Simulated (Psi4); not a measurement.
# [SiCl3]+ (SMILES Cl[Si+](Cl)Cl): TPSSh/aug-cc-pVDZ

What is the vertical singlet–triplet gap of [SiCl3]+ at TPSSh/aug-cc-pVDZ? 

The results are computed with Psi4 1.11.

### Step 1. The structure to begin with

The species is [SiCl3]+ (4 atoms), meant as a singlet with charge +1. SMILES: `Cl[Si+](Cl)Cl`. The shape is that of a PBE0-D4/def2-TZVP optimisation.

Bond lengths: Cl1–Si2 1.947 Å, Si2–Cl3 1.947 Å, Si2–Cl4 1.947 Å. Angles: Cl1–Si2–Cl3 120.0°, Cl1–Si2–Cl4 120.0°, Cl3–Si2–Cl4 120.0°.

### Step 2. The energy at TPSSh/aug-cc-pVDZ

Input file cl3si.inp:

```
memory 2.2 GB

molecule molecule1 {
  1 1
  Cl
  Si 1 R2
  Cl 2 R3 1 A3
  Cl 2 R4 1 A4 3 D4

  R2 = 1.946882
  R3 = 1.946883
  A3 = 119.99894
  R4 = 1.946883
  A4 = 119.99844
  D4 = -179.98095
  symmetry c1
}

set puream true
set e_convergence 1e-09
set d_convergence 1e-08
set scf_type pk
set dft_radial_points 99
set dft_spherical_points 590

e, wfn = energy("tpssh/aug-cc-pVDZ", return_wfn=True)
oeprop(wfn, "WIBERG_LOWDIN_INDICES", "LOWDIN_CHARGES", "QUADRUPOLE")
print_variables()
```

Command:

```bash
psi4 -i cl3si.inp -o cl3si.out -n 1
```

cl3si.out:

```text
[...]
  Running in c1 symmetry.
[...]
  Nuclear repulsion =  330.127184992631328
[...]
  Multiplicity = 1
[...]
  Nalpha       = 32
  Nbeta        = 32
[...]
    Number of basis functions: 108
[...]
   @RKS iter   1: -1669.94573262262202    5.67713e-01   2.14078e-03 DIIS/ADIIS
[...]
   @RKS iter   9: -1669.97156712273431    1.13687e-12   2.83496e-09 DIIS
[...]
    Orbital Energies [Eh]
    ---------------------
    Doubly Occupied:
       1A   -101.647771     2A   -101.647769     3A   -101.647767
       4A    -66.390081     5A     -9.639170     6A     -9.639154
       7A     -9.639152     8A     -7.386001     9A     -7.386000
      10A     -7.385998    11A     -7.379142    12A     -7.379141
      13A     -7.379139    14A     -7.377244    15A     -7.377243
      16A     -7.377240    17A     -5.595650    18A     -3.946616
      19A     -3.942701    20A     -3.942700    21A     -1.098766
      22A     -1.060551    23A     -1.060548    24A     -0.751372
      25A     -0.658562    26A     -0.658559    27A     -0.610309
      28A     -0.574319    29A     -0.574318    30A     -0.564664
      31A     -0.564662    32A     -0.540909
[...]
  @RKS Final Energy: -1669.97156712273431
   => Energetics <=
    Nuclear Repulsion Energy =            330.1271849926313280
    One-Electron Energy =               -2949.7269605165683970
    Two-Electron Energy =                1044.8917730976804705
    DFT Exchange-Correlation Energy =     -95.2635646964780278
    Empirical Dispersion Energy =           0.0000000000000000
    VV10 Nonlocal Energy =                  0.0000000000000000
    Total Energy =                      -1669.9715671227343137
[...]
 Multipole Moments:
 ------------------------------------------------------------------------------------
     Multipole            Electronic (a.u.)      Nuclear  (a.u.)        Total (a.u.)
 ------------------------------------------------------------------------------------
 L = 1.  Multiply by 2.5417464519 to convert [e a0] to [Debye]
 Dipole X            :          0.0000927            0.0001113            0.0002040
 Dipole Y            :         -0.0000022           -0.0000017           -0.0000039
 Dipole Z            :          0.0000315            0.0000151            0.0000466
 Magnitude           :                                                    0.0002092
 L = 2.  Multiply by 1.3450342976 to convert [e a0^2] to [Debye ang]
 Quadrupole XX       :        -32.6143066            0.0000141          -32.6142925
 Quadrupole XY       :          0.0566384           -0.0573816           -0.0007433
[...]
```

Run time: 55 s. Hardware: 1 thread of AMD EPYC 7R43 (Zen 3), shared host; peak memory 1.1 GiB.

### Step 3. The triplet at the same level

Input file calc.dat:

```
memory 2200 MB

molecule {
  1 3
  Cl    -1.556000    -0.622300     0.990900
  Si     0.000000    -0.000100    -0.000100
  Cl     1.772000    -0.669600     0.449500
  Cl    -0.216000     1.292000    -1.440300
  symmetry c1
}

set reference uks
set puream true
set e_convergence 1e-09
set d_convergence 1e-08
set scf_type pk
set dft_radial_points 99
set dft_spherical_points 590
set maxiter 100

e, wfn = energy('tpssh/aug-cc-pVDZ', return_wfn=True)
oeprop(wfn, 'MAYER_INDICES', 'QUADRUPOLE', 'LOWDIN_CHARGES')
```

Command:

```bash
psi4 -i calc.dat -o calc.out -n 1
```

calc.out:

```text
[...]
  Running in c1 symmetry.
[...]
  Nuclear repulsion =  330.127150927455659
[...]
  Multiplicity = 3
[...]
  Nalpha       = 33
  Nbeta        = 31
[...]
    Number of basis functions: 108
[...]
   @UKS iter   1: -1669.76148816710588    7.51957e-01   1.79691e-03 DIIS/ADIIS
[...]
   @UKS iter  14: -1669.78266523633170   -2.04636e-12   1.20685e-09 DIIS
[...]
   @S^2 Observed:                2.007552242E+00
[...]
    Orbital Energies [Eh]
    ---------------------
    Alpha Occupied:
       1A   -101.670555     2A   -101.670552     3A   -101.670552
       4A    -66.314887     5A     -9.660471     6A     -9.660451
       7A     -9.660449     8A     -7.406409     9A     -7.406406
      10A     -7.406405    11A     -7.405004    12A     -7.405001
      13A     -7.405000    14A     -7.397233    15A     -7.397230
      16A     -7.397230    17A     -5.531945    18A     -3.880893
      19A     -3.880893    20A     -3.879773    21A     -1.112435
      22A     -1.079166    23A     -1.079165    24A     -0.757279
      25A     -0.666848    26A     -0.666847    27A     -0.617552
      28A     -0.603894    29A     -0.603890    30A     -0.578402
      31A     -0.575943    32A     -0.575943    33A     -0.355321
[...]
  @UKS Final Energy: -1669.78266523633170
   => Energetics <=
    Nuclear Repulsion Energy =            330.1271509274556593
    One-Electron Energy =               -2949.4743904070455756
    Two-Electron Energy =                1044.8118119772432237
    DFT Exchange-Correlation Energy =     -95.2472377339850311
    Empirical Dispersion Energy =           0.0000000000000000
    VV10 Nonlocal Energy =                  0.0000000000000000
    Total Energy =                      -1669.7826652363316953
[...]
 Multipole Moments:
 ------------------------------------------------------------------------------------
     Multipole            Electronic (a.u.)      Nuclear  (a.u.)        Total (a.u.)
 ------------------------------------------------------------------------------------
 L = 1.  Multiply by 2.5417464519 to convert [e a0] to [Debye]
 Dipole X            :          0.0000653            0.0000000            0.0000653
 Dipole Y            :          0.0005990           -0.0000794            0.0005196
 Dipole Z            :          0.0005452           -0.0000794            0.0004658
 Magnitude           :                                                    0.0007009
 L = 2.  Multiply by 1.3450342976 to convert [e a0^2] to [Debye ang]
 Quadrupole XX       :       -366.7323257          340.4374379          -26.2948877
 Quadrupole XY       :         29.4353373          -30.1904063           -0.7550690
[...]
```

It took 83 s on 1 thread of AMD EPYC 7R43 (Zen 3), shared host; peak memory 1.1 GiB.

### Step 4. Results

At TPSSh/aug-cc-pVDZ:

```
                                        quantity           value
                           singlet: total energy  -1669.97157 Eh
                            singlet: HOMO energy       -14.72 eV
                            singlet: LUMO energy        -8.80 eV
                          singlet: HOMO–LUMO gap         5.91 eV
                           triplet: total energy  -1669.78267 Eh
     triplet: HOMO energy (highest over α and β)        -9.67 eV
                                   triplet: ⟨S²⟩           2.008
vertical energy of the triplet above the singlet        5.140 eV
```

At this shape the triplet lies 5.14 eV (496 kJ/mol) above the singlet.
